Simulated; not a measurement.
**CH5FOSn (SMILES C[O][SnH2][F]): B2PLYP/def2-SVP (core potential)**

Aim: the vertical singlet–triplet gap of CH5FOSn at B2PLYP/def2-SVP (core potential), from 2 runs. 

The calculation is run with an electronic-structure code.

97 further runs of the same task are left out: 97 set aside as unsound or not needed. Runs told in other sessions of the task aren't counted.

### 1 The system as given

CH5FOSn: 9 atoms, total charge 0, spin state singlet. As SMILES, `C[O][SnH2][F]`. The shape is that of a PBE0-D4/def2-TZVP optimisation. This is one conformer, not always the lowest.

Bond lengths: C1–O2 1.409 Å, O2–Sn3 1.945 Å, Sn3–F4 1.923 Å, C1–H5 1.093 Å, C1–H6 1.099 Å, C1–H7 1.096 Å, Sn3–H8 1.701 Å, Sn3–H9 1.692 Å. Some angles: C1–O2–Sn3 120.6°, O2–Sn3–F4 105.1°, O2–C1–H5 108.0°, O2–C1–H6 112.6°, O2–C1–H7 111.9°, O2–Sn3–H8 110.5°, O2–Sn3–H9 106.7°, F4–Sn3–H8 104.5°, F4–Sn3–H9 107.3°, H5–C1–H6 107.7°.

### 2 A single-point energy at B2PLYP/def2-SVP (core potential)

molecule.yaml reads:

```yaml
crystal:
  periodic: [false, false, false]
  atoms:
    - symbol: C
      position_ang: [0.518500, 1.372900, 0.070100]
    - symbol: O
      position_ang: [0.868000, 0.081800, -0.373800]
    - symbol: Sn
      position_ang: [-0.399500, -1.388400, -0.243800]
    - symbol: F
      position_ang: [-0.697400, -1.629400, 1.640500]
    - symbol: H
      position_ang: [1.313300, 2.060500, -0.231100]
    - symbol: H
      position_ang: [-0.420600, 1.731700, -0.373400]
    - symbol: H
      position_ang: [0.422100, 1.418200, 1.160900]
    - symbol: H
      position_ang: [-1.916000, -0.924300, -0.859900]
    - symbol: H
      position_ang: [0.399900, -2.769100, -0.806400]
basis:
  gaussian:
    orbitals: def2-SVP
total_charge: 0
hamiltonian:
  xc: {name: B2PLYP}
correlation:
  frozen_orbitals: {C: 1, F: 1, H: 0, O: 1, Sn: 4}
accuracy: high
output:
  orbitals: {seedname: orbitals}
```

The run is started by

```bash
dft run molecule.yaml --threads 1 --pin off --max-ram 3480MiB --events-out events.jsonl --progress --plain --runs-dir runs
```

The program printed:

```text
Warning: RAYON_NUM_THREADS=1 ignored (pool sized by the plan → 1); use --threads N
Functional definition: B2PLYP
  name "B2PLYP"
  parameter a = 0.53
  parameter c = 0.27
  exchange = (1 - a)*b88_x + a*exact_x
  correlation = (1 - c)*lyp_c + c*(mp2_os + mp2_ss)
2253 factors; integrals over basis functions are off by at most 3.4e-9 eV
mean field evaluation 1: about -11685.8707 eV, gradient 5.0e1 eV
mean field evaluation 2: about -11686.2080 eV, gradient 5.0e1 eV
mean field evaluation 4: about -11690.9425 eV, gradient 4.4e0 eV
mean field evaluation 8: about -11690.9978 eV, gradient 5.9e-1 eV
mean field evaluation 16: about -11690.9985 eV, gradient 3.7e-5 eV
mean field -11690.99852869 eV, -429.6362714861 hartree, gradient 4.6e-8 eV, S^2 0.000000; 0 other end points of the search recorded, 0 dependent functions left out
7 core orbitals not correlated: weight in the atoms' cores, before any rotation towards them, 1.000 or more for the frozen orbitals, at most 0.000 for the correlated occupied ones
reference -11690.99855650 eV, -429.6362725079 hartree; 18, 18 occupied and 68, 68 virtual orbitals, 2253 factors
second order -21.07047198 eV of doubles, -0.00000000 eV of singles
Total energy: -11696.68758393 eV, -429.8453404100 hartree
```

Wall time 13 s (1 thread of Arm Neoverse V2, shared host); peak memory 0.34 GiB.

### 3 The triplet, same level

in.yaml reads:

```yaml
crystal:
  periodic: [false, false, false]
  atoms:
    - {symbol: C, position_ang: [0.518500, 1.372900, 0.070100]}
    - {symbol: O, position_ang: [0.868000, 0.081800, -0.373800]}
    - {symbol: Sn, position_ang: [-0.399500, -1.388400, -0.243800]}
    - {symbol: F, position_ang: [-0.697400, -1.629400, 1.640500]}
    - {symbol: H, position_ang: [1.313300, 2.060500, -0.231100]}
    - {symbol: H, position_ang: [-0.420600, 1.731700, -0.373400]}
    - {symbol: H, position_ang: [0.422100, 1.418200, 1.160900]}
    - {symbol: H, position_ang: [-1.916000, -0.924300, -0.859900]}
    - {symbol: H, position_ang: [0.399900, -2.769100, -0.806400]}
basis:
  gaussian: {orbitals: def2-SVP}
total_charge: 0
magnetization: {spin_polarized: true, initial_magnetization: 2}
hamiltonian: {xc: {name: B2PLYP}}
correlation: {frozen_orbitals: {C: 1, F: 1, H: 0, O: 1, Sn: 4}}
accuracy: high
output: {orbitals: {seedname: orbitals}}
```

The run is started by

```bash
dft run in.yaml --threads 1 --pin off --max-ram 3480MiB --events-out events.jsonl --progress --plain --runs-dir runs
```

The program printed, cut to the lines that bear on the results:

```text
Warning: RAYON_NUM_THREADS=1 ignored (pool sized by the plan → 1); use --threads N
[... 2 set-up lines as earlier in the session ...]
[...]
2253 factors; integrals over basis functions are off by at most 3.4e-9 eV
[...]
mean field -11685.09431975 eV, -429.4192958094 hartree, gradient 6.9e-8 eV, S^2 2.008396; 6 other end points of the search recorded, 0 dependent functions left out
7 core orbitals not correlated: weight in the atoms' cores, before any rotation towards them, 1.000 or more for the frozen orbitals, at most 0.000 for the correlated occupied ones
reference -11685.09434688 eV, -429.4192968063 hartree; 19, 17 occupied and 67, 69 virtual orbitals, 2253 factors
second order -20.08606244 eV of doubles, -0.00000000 eV of singles
Total energy: -11690.51758374 eV, -429.6185970848 hartree
```

It took 47 s on 1 thread of Arm Neoverse V2, shared host; peak memory 0.65 GiB.

### 4 What came out

Level: B2PLYP/def2-SVP (core potential), 7 core orbitals frozen.

```
                                                         quantity          value
                                            singlet: total energy  -429.84534 Eh
                       singlet: HOMO energy (SCF part's orbitals)       -9.41 eV
                       singlet: LUMO energy (SCF part's orbitals)        1.03 eV
                     singlet: HOMO–LUMO gap (SCF part's orbitals)       10.44 eV
                                            triplet: total energy  -429.61860 Eh
triplet: HOMO energy (SCF part's orbitals) (highest over α and β)       -2.91 eV
                                                    triplet: ⟨S²⟩          2.008
                 vertical energy of the triplet above the singlet       6.170 eV
```

At this shape the triplet lies 6.17 eV (142 kcal/mol) above the singlet.
